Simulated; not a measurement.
# FGaH2S2: trial inputs and their diagnosis

3 inputs were typed for FGaH2S2. Each is run as it stands; the log then has to tell whether the result can be used.

Computed with an electronic-structure code, Gaussian basis. Level: the settings change from run to run.

### Step 1. The molecule

The geometry comes from an earlier relaxation with PBE0-D4 in a triple-zeta def2 set; it is a stationary point.

SMILES `[F][Ga]([SH])[SH]`, 6 atoms, charge 0, spin multiplicity 1.

Atoms are counted from 1 here; the program's logs count them from 0.

Bond lengths: F1–Ga2 1.750 Å, Ga2–S3 2.182 Å, Ga2–S4 2.179 Å, S3–H5 1.345 Å, S4–H6 1.344 Å. Angles: F1–Ga2–S3 116.5°, F1–Ga2–S4 116.1°, S3–Ga2–S4 127.4°, Ga2–S3–H5 91.7°, Ga2–S4–H6 92.8°.

### Step 2. Input 1

Input file in.yaml:

```yaml
crystal:
  periodic: [false, false, false]
  atoms:
    - {symbol: F, position_ang: [-0.575947, -1.768649, 0.587743]}
    - {symbol: Ga, position_ang: [-0.240909, -0.282068, 0.067579]}
    - {symbol: S, position_ang: [1.678161, 0.296893, 0.181486]}
    - {symbol: S, position_ang: [-1.793545, 0.782216, -0.622030]}
    - {symbol: H, position_ang: [2.017056, -0.791501, 0.662900]}
    - {symbol: H, position_ang: [-1.084817, 1.763110, -0.877677]}
basis:
  gaussian: {orbitals: def2-SVP}
hamiltonian: {xc: {name: PBE0}, dispersion: d2}
output: {forces: true}
```

Launch:

```sh
$ dft run in.yaml --threads 4 --pin off --events-out ev --progress --plain --max-ram 10444MiB
```

Output:

```text
Error: YAML parse error: error: line 12 column 45: hamiltonian.dispersion: `d2` is not `none`, `rvv10`, `d3bj`, `d3bjatm`, `d4` or a map `{method: …, s8: …, a1: …, a2_bohr: …}` (numbers without units, a2 in bohr) or `{method: …, functional: …}`
  --> <input>:12:45
   |
10 | basis:
11 |   gaussian: {orbitals: def2-SVP}
12 | hamiltonian: {xc: {name: PBE0}, dispersion: d2}
   |                                             ^ hamiltonian.dispersion: `d2` is not `none`, `rvv10`, `d3bj`, `d3bjatm`, `d4` or a map `{method: …, s8: …, a1: …, a2_bohr: …}` (numbers without units, a2 in bohr) or `{method: …, functional: …}`
13 | output: {forces: true}
   |
```

It took 0.05 s on 4 threads of Arm Neoverse V2, shared host.

Diagnosis: Refused before any calculation. d2 isn't among the dispersion terms that the program offers. Its coordinates are also moved off the relaxed structure. To mend it, name d3bj, d3bjatm, d4 or rvv10, or leave the key out.

### Step 3. Input 2

Input file in.yaml:

```yaml
crystal:
  periodic: [true, true, true]
  atoms:
    - {symbol: F, position_ang: [-0.661796, -1.870321, 0.538236]}
    - {symbol: Ga, position_ang: [-0.228776, -0.381396, 0.108737]}
    - {symbol: S, position_ang: [1.831493, 0.302893, 0.133642]}
    - {symbol: S, position_ang: [-1.956412, 0.875340, -0.674830]}
    - {symbol: H, position_ang: [2.093375, -0.820696, 0.740150]}
    - {symbol: H, position_ang: [-1.142702, 1.860115, -0.865029]}
basis:
  gaussian: {orbitals: def2-mTZVP}
hamiltonian: {xc: {name: B97}}
output: {forces: true}
```

Launched as before.

Output:

```text
Error: YAML parse error: error: line 2 column 3: crystal: missing field `lattice` (a structure is typed as `lattice` and `atoms`, a molecule's as `atoms` in Å alone, or read from a run's directory, `checkpoint`)
 --> <input>:2:3
  |
1 | crystal:
2 |   periodic: [true, true, true]
  |   ^ crystal: missing field `lattice` (a structure is typed as `lattice` and `atoms`, a molecule's as `atoms` in Å alone, or read from a run's directory, `checkpoint`)
3 |   atoms:
4 |     - {symbol: F, position_ang: [-0.661796, -1.870321, 0.538236]}
  |
```

Run time: 0.05 s. Hardware: 4 threads of Arm Neoverse V2, shared host.

**Diagnosis.** Refused before any calculation. The molecule is marked periodic without a cell. Its coordinates are also moved off the relaxed structure. Fix: set periodic to false, or give a lattice.

### Step 4. Input 3

Input file in.yaml:

```yaml
crystal:
  periodic: [false, false, false]
  atoms:
    - {symbol: F, position_ang: [-0.626029, -1.922445, 0.638851]}
    - {symbol: Ga, position_ang: [-0.261857, -0.306596, 0.073455]}
    - {symbol: S, position_ang: [1.824088, 0.322710, 0.197267]}
    - {symbol: S, position_ang: [-1.949505, 0.850235, -0.676120]}
    - {symbol: H, position_ang: [2.192452, -0.860328, 0.720543]}
    - {symbol: H, position_ang: [-1.179148, 1.916424, -0.953997]}
basis:
  gaussian: {orbitals: def2-TZVPP}
magnetization: {spin_polarized: true, initial_magnetization: 2}
hamiltonian: {xc: {name: PBE0}, dispersion: d2}
output: {forces: true}
```

The command is unchanged.

Output:

```text
Error: YAML parse error: error: line 13 column 45: hamiltonian.dispersion: `d2` is not `none`, `rvv10`, `d3bj`, `d3bjatm`, `d4` or a map `{method: …, s8: …, a1: …, a2_bohr: …}` (numbers without units, a2 in bohr) or `{method: …, functional: …}`
  --> <input>:13:45
   |
11 |   gaussian: {orbitals: def2-TZVPP}
12 | magnetization: {spin_polarized: true, initial_magnetization: 2}
13 | hamiltonian: {xc: {name: PBE0}, dispersion: d2}
   |                                             ^ hamiltonian.dispersion: `d2` is not `none`, `rvv10`, `d3bj`, `d3bjatm`, `d4` or a map `{method: …, s8: …, a1: …, a2_bohr: …}` (numbers without units, a2 in bohr) or `{method: …, functional: …}`
14 | output: {forces: true}
   |
```

Wall time 0.05 s (4 threads of Arm Neoverse V2, shared host).

Diagnosis: The program refused the input. d2 isn't among the dispersion terms that the program offers. It also asks for charge 0 and multiplicity 3, another species or state than the molecule above. Cure: name d3bj, d3bjatm, d4 or rvv10, or leave the key out, and set charge and spin to those of the species named.

### Step 5. Summary

```csv
input,level,ended,cause,time
1,PBE0/def2-SVP,refused,d2 isn't among the dispersion terms that the program offers,0.05 s
2,B97/def2-mTZVP,refused,the molecule is marked periodic without a cell,0.05 s
3,PBE0/def2-TZVPP,refused,d2 isn't among the dispersion terms that the program offers,0.05 s
```

In words: 3 refused. A refusal costs next to no computing time.
